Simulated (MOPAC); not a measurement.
# Ge2H2ClOF (SMILES [F][GeH]1[O][GeH]1[Cl]): MNDO

Aim: the vertical ionisation energy of Ge2H2ClOF at MNDO, from 2 runs. 

Program for the calculation: MOPAC 23.2.5.

5 further runs of the same task are left out: 5 set aside as unsound or not needed.

### 1 The system as given

Ge2H2ClOF: 7 atoms, total charge 0, spin state singlet. As SMILES, `[F][GeH]1[O][GeH]1[Cl]`. The shape was relaxed beforehand at MNDO.

Bond lengths: F1–Ge2 1.730 Å, Ge2–O3 1.781 Å, O3–Ge4 1.766 Å, Ge4–Cl5 2.245 Å, Ge2–H6 1.493 Å, Ge4–H7 1.485 Å. Angles: F1–Ge2–O3 106.7°, Ge2–O3–Ge4 95.4°, O3–Ge4–Cl5 110.2°, F1–Ge2–H6 109.8°, O3–Ge2–H6 112.6°, O3–Ge4–H7 111.6°, Cl5–Ge4–H7 109.3°. A long bond or contact: Ge2–Ge4 2.623 Å.

### 2 The harmonic vibrations at MNDO

The input, job.mop:

```
force thermo(200,600,200) singlet mndo aux(precision=6) threads=1
frequencies of ClFGe2H2O
[F][GeH]1[O][GeH]1[Cl]
F     -2.413384 +1    -0.321266 +1     0.941635 +1
Ge    -0.744881 +1     0.107318 +1     1.104852 +1
O      0.174283 +1    -1.008331 +1     0.064808 +1
Ge     0.979268 +1     0.257938 +1    -0.865847 +1
Cl     0.063841 +1     0.417174 +1    -2.909219 +1
H     -0.339374 +1     0.019442 +1     2.538866 +1
H      2.435055 +1    -0.005163 +1    -1.000358 +1
```

Launch:

```sh
$ mopac job.mop
```

job.out, shortened:

```text
MOPAC v23.2.5
MNDO CALCULATION RESULTS
[...]
           Empirical Formula: H2 O F Ge2 Cl  =     7 atoms
      MOLECULAR POINT GROUP   :   C1
[...]
 DIPOLE           X         Y         Z       TOTAL
 POINT-CHG.     4.673    -6.730     0.319     8.200
 HYBRID        -0.991     2.044    -1.205     2.571
 SUM            3.682    -4.686    -0.887     6.026
          GRADIENT NORM =   0.01239
[...]
          ZERO POINT ENERGY      14.388 KCAL/MOL
[...]
 FREQUENCY            52.15         Ge2 -- Ge4         +27.8% (335.2%)      0.9%
[...]
 FREQUENCY            77.69         F 1 -- Ge2         +31.9% (169.2%)      0.5%
[...]
 FREQUENCY           789.05         Ge2 -- O 3         +29.4% ( 63.6%)     74.1%
[...]
 FREQUENCY           803.01         O 3 -- Ge4         +47.8% ( 88.1%)     75.0%
[...]
 FREQUENCY          2053.80         Ge2 -- H 6         +99.9% (100.0%)    100.0%
[...]
 FREQUENCY          2080.89         Ge4 -- H 7         +99.9% (100.0%)    100.0%
[...]
   TEMP. (K)   PARTITION FUNCTION   H.O.F.    ENTHALPY  HEAT CAPACITY ENTROPY
                                   KCAL/MOL   CAL/MOLE    CAL/K/MOL  CAL/K/MOL
 298.00  VIB.     0.1098D+03                  2835.5939    16.9958    18.8528
         ROT.     0.5779D+06                   888.2803     2.9808    29.3454
         INT.     0.6346D+08                  3723.8742    19.9766    48.1982
         TRA.     0.3104D+28                  1480.4672     4.9680    42.0340
         TOT.                     -102.050    5204.3414    24.9446    90.2322
 200.00  VIB.     0.2150D+02                  1370.1510    12.6693    12.9472
         ROT.     0.3177D+06                   596.1613     2.9808    28.1567
[...]
           FORCE CONSTANT IN CARTESIAN COORDINATES (Millidynes/A)
    ATOM   CHEMICAL       X               Y               Z
   NUMBER   SYMBOL  FORCE CONSTANT  FORCE CONSTANT  FORCE CONSTANT
      1       F        5.358773        0.278877        0.178398
      2      Ge        6.527691        5.185643        2.501027
      3       O        2.210849        4.225322        3.383424
      4      Ge        4.336044        1.835244        4.741490
      5      Cl        0.559094        0.462561        1.403282
      6       H        0.532717        0.794676        1.618626
      7       H        2.067057        0.600222        0.307073
[...]
 * JOB ENDED NORMALLY *
[...]
```

Run time: 0.08 s. Hardware: 1 thread of Intel Xeon 6975P-C (Granite Rapids), shared host.

### 3 The doublet cation: the energy at MNDO

The input, run.mop:

```
MNDO DOUBLET CHARGE=1 DISP 1SCF AUX(PRECISION=9) THREADS=1


F     -2.413384 +1    -0.321266 +1     0.941635 +1
Ge    -0.744881 +1     0.107318 +1     1.104852 +1
O      0.174283 +1    -1.008331 +1     0.064808 +1
Ge     0.979268 +1     0.257938 +1    -0.865847 +1
Cl     0.063841 +1     0.417174 +1    -2.909219 +1
H     -0.339374 +1     0.019442 +1     2.538866 +1
H      2.435055 +1    -0.005163 +1    -1.000358 +1
```

Launch:

```sh
$ mopac run.mop
```

run.out, shortened:

```text
MOPAC v23.2.5
MNDO CALCULATION RESULTS
[...]
           Empirical Formula: H2 O F Ge2 Cl  =     7 atoms
      MOLECULAR POINT GROUP   :   C1
[...]
     SCF FIELD WAS ACHIEVED
[...]
                              SUM =         99.59965 KCAL/MOL = FINAL HEAT OF FORMATION
          TOTAL ENERGY            =      -1336.60123 EV
          ELECTRONIC ENERGY       =      -3090.88184 EV
          CORE-CORE REPULSION     =       1754.28061 EV
          COSMO AREA              =        145.33 SQUARE ANGSTROMS
          COSMO VOLUME            =        141.91 CUBIC ANGSTROMS
          IONIZATION POTENTIAL    =         15.020238 EV
          ALPHA SOMO LUMO (EV)    =        -15.020 -8.572
          BETA  SOMO LUMO (EV)    =        -16.740 -8.529
          NO. OF ALPHA ELECTRONS  =         15
          NO. OF BETA  ELECTRONS  =         14
          MOLECULAR WEIGHT        =        217.6466         POINT GROUP:  C1
[...]
                             CARTESIAN COORDINATES
   1    F       -2.413384000    -0.321266000     0.941635000
   2   Ge       -0.744881000     0.107318000     1.104852000
   3    O        0.174283000    -1.008331000     0.064808000
   4   Ge        0.979268000     0.257938000    -0.865847000
   5   Cl        0.063841000     0.417174000    -2.909219000
   6    H       -0.339374000     0.019442000     2.538866000
   7    H        2.435055000    -0.005163000    -1.000358000
           Empirical Formula: H2 O F Ge2 Cl  =     7 atoms
      MOLECULAR POINT GROUP   :   C1
[...]
              NET ATOMIC CHARGES AND DIPOLE CONTRIBUTIONS
  ATOM NO.   TYPE          CHARGE      No. of ELECS.   s-Pop       p-Pop
    1          F          -0.485368        7.4854     1.87941     5.60596
    2         Ge           1.686311        2.3137     0.87810     1.43559
    3          O          -0.808181        6.8082     1.86285     4.94533
    4         Ge           1.438760        2.5612     0.99425     1.56699
    5         Cl          -0.405059        7.4051     1.98942     5.41564
    6          H          -0.206357        1.2064     1.20636
    7          H          -0.220106        1.2201     1.22011
 DIPOLE           X         Y         Z       TOTAL
 POINT-CHG.     3.800     6.068     6.161     9.446
 HYBRID        -0.722    -0.822    -0.599     1.247
 SUM            3.078     5.246     5.562     8.242
[...]
                    (S**2)  =    0.757555
[...]
 * JOB ENDED NORMALLY *
[...]
```

Run time: 0.02 s. Hardware: 1 thread of Intel Xeon 6975P-C (Granite Rapids), shared host.

### 4 Summary of results

At MNDO:

```
                                          quantity            value
                    run 2, MNDO: heat of formation  -102.0 kcal/mol
           run 2, MNDO: lowest harmonic wavenumber          52 cm⁻¹
          run 2, MNDO: highest harmonic wavenumber        2081 cm⁻¹
                    run 2, MNDO: zero-point energy      60.2 kJ/mol
                      doublet cation: total energy     -49.11919 Eh
        doublet cation: HOMO energy (over α and β)        -15.02 eV
        doublet cation: LUMO energy (over α and β)         -8.57 eV
                 doublet cation: heat of formation    99.6 kcal/mol
                              doublet cation: ⟨S²⟩            0.758
vertical ionisation energy (to the doublet cation)         8.744 eV
```

What this shows: The vertical ionisation energy comes to 8.74 eV (202 kcal/mol). All 15 modes (run 2, MNDO) are real, so the shape is a minimum at this level.
